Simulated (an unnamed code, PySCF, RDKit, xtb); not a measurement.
**InSiNH2F2: a search for the lowest isomer**

Given the formula InSiNH2F2 and nothing else, which arrangement of the atoms is the most stable in the gas at 298.15 K, and what are its properties?

The funnel: GFN2-xTB relaxations, single points with a density functional, relaxations at PBE0-D3(BJ)/def2-SVP, harmonic vibrations, and a last energy at a higher level. All values are calculated.

6 further runs of the same task are left out: 1 that didn't finish, 5 set aside as unsound or not needed.

### 1 Drawing up candidates

All bonding patterns within simple valence rules are listed by program: one Lewis structure each, at most two rings and one unusual centre or charged pair. O–O, O–halogen and N–halogen bonds and N–N–N chains are not drawn. That gives 37 candidates.

c002 F[SiH](F)[NH][In] (triplet); c009 [F][In]([F])[N]=[SiH2]; c039 F[SiH](F)[NH][In]; c059 F/[SiH]=[N]\[InH][F]; c062 N[Si][In]([F])[F]; c140 [NH2][In]([F])[Si]F (triplet); c188 [NH-][In+][SiH](F)F; c191 [F][InH-]([F])[N+]#[SiH]; c215 N[Si](F)(F)[In] (triplet); c221 F[Si][NH][InH][F] (triplet); c244 [F][InH-]([F])[NH+]=[Si]; c277 F[Si](F)=[N][InH2]; c301 N=[SiH][In]([F])[F]; c378 [F][In]([F])[NH][SiH] (triplet); c390 N[Si][In]([F])[F] (triplet); c421 [F][In]([F])[NH][SiH]; c460 F[Si-]1[NH2+][In]1[F]; c545 N[Si-](F)[In+][F]; c560 F[SiH](F)[N-][InH+]; c563 [NH2][In]([F])[Si]F; c577 N=[Si+][InH-]([F])[F]; c604 N=[Si-](F)(F)[InH+]; c666 N[Si](F)(F)[In]; c714 F[Si]#[N+][InH2-][F]; c728 [F][In-]1([F])[NH2+][Si]1; c743 [F][In-]1([F])[NH+]=[SiH]1; c755 N=[Si](F)[InH][F]; c775 F[SiH2][N-][In+][F]; c782 F[Si]1=[NH+][In@@H-]1[F]; c785 N=[Si@H-](F)[In+][F]; c797 F[Si]1(F)[NH][InH]1; c805 F[Si][NH][InH][F]; c857 [F][InH-]([F])[NH+]=[Si] (triplet); c933 F/[SiH]=[N]/[InH][F]; c954 [NH2][In+][Si-](F)F; c959 F[Si@@H]1[NH][In]1[F]; c972 [F][In-]1([F])[NH2+][Si]1 (triplet).

Candidates are built by distance geometry, with a force field where one applies, in up to four conformers (letters a to d). 1 start with atoms placed at random is added, to find patterns that the rules miss.

### 2 First filter: tight binding

All 80 starts are relaxed the same way. One of them, c390a (enumerated, embedded by distance geometry), in full:

Contents of start.xyz:

```xyz
7
c390a
F      1.637800     0.879012    -1.885945
F      1.656232    -1.816510    -3.718557
In     0.556209    -0.802928    -2.274187
N     -1.939042    -3.499125    -1.862241
Si    -1.519543    -1.827066    -1.470333
H     -2.885200    -3.791195    -1.657188
H     -1.629272    -3.789987    -2.822010
```

Started as:

```console
$ xtb start.xyz --gfn 2 --opt --uhf 2
```

Log (excerpt; [...] marks lines left out):

```text
* xtb version 6.7.1
[...]
          :  # basis functions                  34          :
[...]
          :  # electrons                        28          :
[...]
          :  Hamiltonian                  GFN2-xTB          :
[...]
          :  net charge                          0          :
          :  unpaired electrons                  2          :
[...]
   *** convergence criteria satisfied after 15 iterations ***
[...]
   *** GEOMETRY OPTIMIZATION CONVERGED AFTER 31 ITERATIONS ***
[...]
   *** convergence criteria satisfied after 3 iterations ***
[...]
         ::                     SUMMARY                     ::
         :::::::::::::::::::::::::::::::::::::::::::::::::::::
         :: total energy             -16.411034487597 Eh    ::
         :: gradient norm              0.000845695905 Eh/a0 ::
         :: HOMO-LUMO gap              1.008363763165 eV    ::
         ::.................................................::
         :: SCC energy               -16.466768071394 Eh    ::
         :: -> isotropic ES            0.068192526337 Eh    ::
         :: -> anisotropic ES         -0.004246401099 Eh    ::
         :: -> anisotropic XC         -0.003091801453 Eh    ::
         :: -> dispersion             -0.003803351680 Eh    ::
         :: repulsion energy           0.055733583796 Eh    ::
         :: add. restraining           0.000000000000 Eh    ::
         :: total charge               0.000000000007 e     ::
         :::::::::::::::::::::::::::::::::::::::::::::::::::::
[...]
        15        1.0000           -0.2927547              -7.9663 (HOMO)
        16                         -0.2556980              -6.9579 (LUMO)
[...]
          | TOTAL ENERGY              -16.411034487597 Eh   |
          | GRADIENT NORM               0.000845695905 Eh/α |
          | HOMO-LUMO GAP               1.008363763165 eV   |
           -------------------------------------------------
[...]
```

### 3 What the search left

80 of the 80 relaxations converged; 38 ended on a minimum already found. 42 distinct structures remain, the lowest 22 here:

```
label   start               SMILES after     spin  energy (kcal/mol)           note
c775b   drawn          F[SiH](F)[NH][In]  singlet                0.0  bonds changed
c959a   drawn  [F][SiH]1([F])[NH][In]1 ‡  singlet                0.6  bonds changed
c421b   drawn  [F][SiH]1([F])[NH][In]1 ‡  singlet                0.7  bonds changed
c062c   drawn    [NH2][Si]([F])[In][F] ‡  singlet               10.8  bonds changed
 c255  random     [F][In].[NH][SiH][F] ‡  singlet               14.5     fell apart
c954a   drawn  [F][Si]1([F])[NH2][In]1 ‡  singlet               15.5  bonds changed
c666a   drawn    [NH2][Si]([F])[In][F] ‡  singlet               16.2  bonds changed
c563b   drawn    [NH2][In][Si]([F])[F] ‡  singlet               46.4  bonds changed
c062a   drawn          N[Si][In]([F])[F]  singlet               48.9               
c604a   drawn  [NH][Si]([F])([F])[InH] ‡  singlet               57.0               
c301b   drawn        N=[SiH][In]([F])[F]  singlet               62.1               
c301c   drawn        N=[SiH][In]([F])[F]  singlet               64.2               
c805c   drawn    [F][Si]1[NH][InH]1[F] ‡  singlet               68.6  bonds changed
c244a   drawn  [F][InH]1([F])[NH][Si]1 ‡  singlet               69.3  bonds changed
c755a   drawn          N=[Si](F)[InH][F]  singlet               71.0               
c755b   drawn          N=[Si](F)[InH][F]  singlet               71.2               
c805b   drawn    [F][Si]1[NH][InH]1[F] ‡  singlet               72.7  bonds changed
c933a   drawn       F/[SiH]=[N]/[InH][F]  singlet               74.9               
c577a   drawn    [NH][Si][InH]([F])[F] ‡  singlet               76.9               
c059c   drawn       F/[SiH]=[N]\[InH][F]  singlet               77.5               
c059b   drawn       F/[SiH]=[N]\[InH][F]  singlet               77.5               
c059a   drawn       F/[SiH]=[N]\[InH][F]  singlet               78.1
```

‡ marks the bonded skeleton alone, with all bonds drawn single: no Lewis structure was assigned that passes a check against the bond lengths.

GFN2-xTB has no spin polarisation, so it can't rank spin states and is rough for open shells.

### 4 Second filter: single points

A choice of the minima (the low ones first, few conformers of a pattern, up to a cap) and the lowest that fell apart get a single point at r2SCAN-D4/def2-SVP on the tight-binding geometry, and one at HF/STO-3G for comparison. The lowest singlets are also tried as triplets at the same geometry (label ending in t). The first, c775b:

Contents of input.yaml:

```yaml
crystal:
  periodic: [false, false, false]
  atoms:
    - {symbol: F, position_ang: [-1.688663, -3.458962, -0.731910]}
    - {symbol: F, position_ang: [-1.280824, -1.528462, -2.234938]}
    - {symbol: In, position_ang: [1.325303, -1.621570, -2.846697]}
    - {symbol: "N", position_ang: [0.714546, -2.007967, -0.709760]}
    - {symbol: Si, position_ang: [-0.957260, -2.024253, -0.675137]}
    - {symbol: H, position_ang: [-1.802830, -1.198628, 0.154197]}
    - {symbol: H, position_ang: [1.189204, -2.222245, 0.154579]}
basis:
  gaussian:
    orbitals: def2-SVP
total_charge: 0
hamiltonian:
  xc: {name: r2SCAN}
  dispersion: d4
scf:
  lower_state_search: off
output: {orbitals: {seedname: orbitals}}
```

Started as:

```console
$ dft run input.yaml --threads 1 --pin off --max-ram 2610MiB --events-out events.jsonl --progress --plain --runs-dir runs
```

Log (excerpt; [...] marks lines left out):

```text
Warning: RAYON_NUM_THREADS=1 ignored (pool sized by the plan → 1); use --threads N
Functional definition: r2SCAN
  name "r2SCAN"
[...]
1096 factors; their error is unknown
[...]
mean field -20002.73968312 eV, -735.0871250109 hartree, gradient 4.5e-6 eV, S^2 0.000000; 0 other end points of the search recorded, 0 dependent functions left out
reference -20002.73969497 eV, -735.0871254462 hartree; 31, 31 occupied and 65, 65 virtual orbitals, 1096 factors
Total energy: -20002.78172414 eV, -735.0886699897 hartree
Checks for a lower state left out: stability, starts, cluster_reference, orbital_swaps, neighbouring_geometries, increment
```

It took 3.9 s on 1 thread of Arm Neoverse V2, shared host.

Relative energies in kcal/mol, each column from its lowest structure that stays in one piece:

```
 label                     SMILES     spin  GFN2-xTB  HF/STO-3G  r2SCAN-D4/def2-SVP
 c775b          F[SiH](F)[NH][In]  singlet       0.0       17.6                 0.0
 c421b  [F][SiH]1([F])[NH][In]1 ‡  singlet       0.7       31.4                 8.2
 c959a  [F][SiH]1([F])[NH][In]1 ‡  singlet       0.6       32.0                 8.6
 c954a  [F][Si]1([F])[NH2][In]1 ‡  singlet      15.5        0.0                13.0
 c062c    [NH2][Si]([F])[In][F] ‡  singlet      10.8       71.4                45.1
 c666a    [NH2][Si]([F])[In][F] ‡  singlet      16.2       68.3                47.4
  c255     [F][In].[NH][SiH][F] ‡  singlet      14.5      116.8                55.2
c775bt          F[SiH](F)[NH][In]  triplet         –          –                78.9
c421bt  [F][SiH]1([F])[NH][In]1 ‡  triplet         –          –                91.6
```

‡ marks the bonded skeleton alone, with all bonds drawn single: no Lewis structure was assigned that passes a check against the bond lengths.

### 5 Patterns that tight binding lost

Some ordinary bonding patterns rearranged or fell apart under GFN2-xTB. Their starts are relaxed at r2SCAN-D4/def2-SVP instead (label ending in r). The first, c959ar:

Contents of input.yaml:

```yaml
crystal:
  periodic: [false, false, false]
  atoms:
    - {symbol: F, position_ang: [-2.456087, -3.329346, -2.247779]}
    - {symbol: F, position_ang: [-1.291203, 0.841547, -0.706357]}
    - {symbol: In, position_ang: [-0.728345, -0.551005, -2.327302]}
    - {symbol: "N", position_ang: [0.247215, -2.169351, -1.839597]}
    - {symbol: Si, position_ang: [-0.868466, -3.171584, -2.737444]}
    - {symbol: H, position_ang: [-0.313460, -3.975935, -3.786221]}
    - {symbol: H, position_ang: [1.258052, -2.274487, -2.029415]}
basis:
  gaussian: {orbitals: def2-SVP}
hamiltonian: {xc: r2scan, dispersion: d4}
scf: {lower_state_search: "off"}
relax: {f_tol: 0.01}
output: {orbitals: {seedname: orbitals}}
```

Started as:

```console
$ dft run input.yaml --threads 1 --pin off --max-ram 2610MiB --events-out events.jsonl --progress --plain --runs-dir runs
```

Log (excerpt; [...] marks lines left out):

```text
Warning: RAYON_NUM_THREADS=1 ignored (pool sized by the plan → 1); use --threads N
[...]
Functional definition: r2SCAN
  name "r2SCAN"
[...]
1096 factors; their error is unknown
[...]
mean field -19997.51747862 eV, -734.8952125351 hartree, gradient 3.3e-6 eV, S^2 0.000000; 0 other end points of the search recorded, 0 dependent functions left out
[...]
reference -19997.51749315 eV, -734.8952130691 hartree; 31, 31 occupied and 65, 65 virtual orbitals, 1096 factors
[...]
Atom 3 at     0.251904    -2.210612    -1.788741 Å, force     0.000920    -0.003740    -0.000618 eV/Å
Atom 4 at    -0.868302    -2.959802    -2.763808 Å, force     0.001646     0.001051     0.001336 eV/Å
Atom 5 at    -0.696109    -3.374038    -4.183621 Å, force    -0.001107     0.000224     0.000651 eV/Å
Atom 6 at     1.071616    -2.598518    -1.320474 Å, force    -0.001454     0.002739    -0.000046 eV/Å
Dipole moment:     0.065514    -0.343934    -0.334204 e Å
Checks for a lower state left out: stability, starts, cluster_reference, orbital_swaps, neighbouring_geometries, increment
```

Run time: 82 s. Hardware: 1 thread of Arm Neoverse V2, shared host.

Energies at r2SCAN-D4/def2-SVP after that relaxation, from the lowest structure of the screen (which was not relaxed at this level):

```
 label                     SMILES     spin  energy (kcal/mol)
c959ar      F[Si@@H]1[NH][In]1[F]  singlet               65.6
c191ar    [F][SiH]([F])[N][InH] ‡  singlet               55.7
c743ar  [F][In]1([F])[NH][SiH]1 ‡  singlet              100.7
```

‡ marks the bonded skeleton alone, with all bonds drawn single: no Lewis structure was assigned that passes a check against the bond lengths.

[end of part 1 of 3]
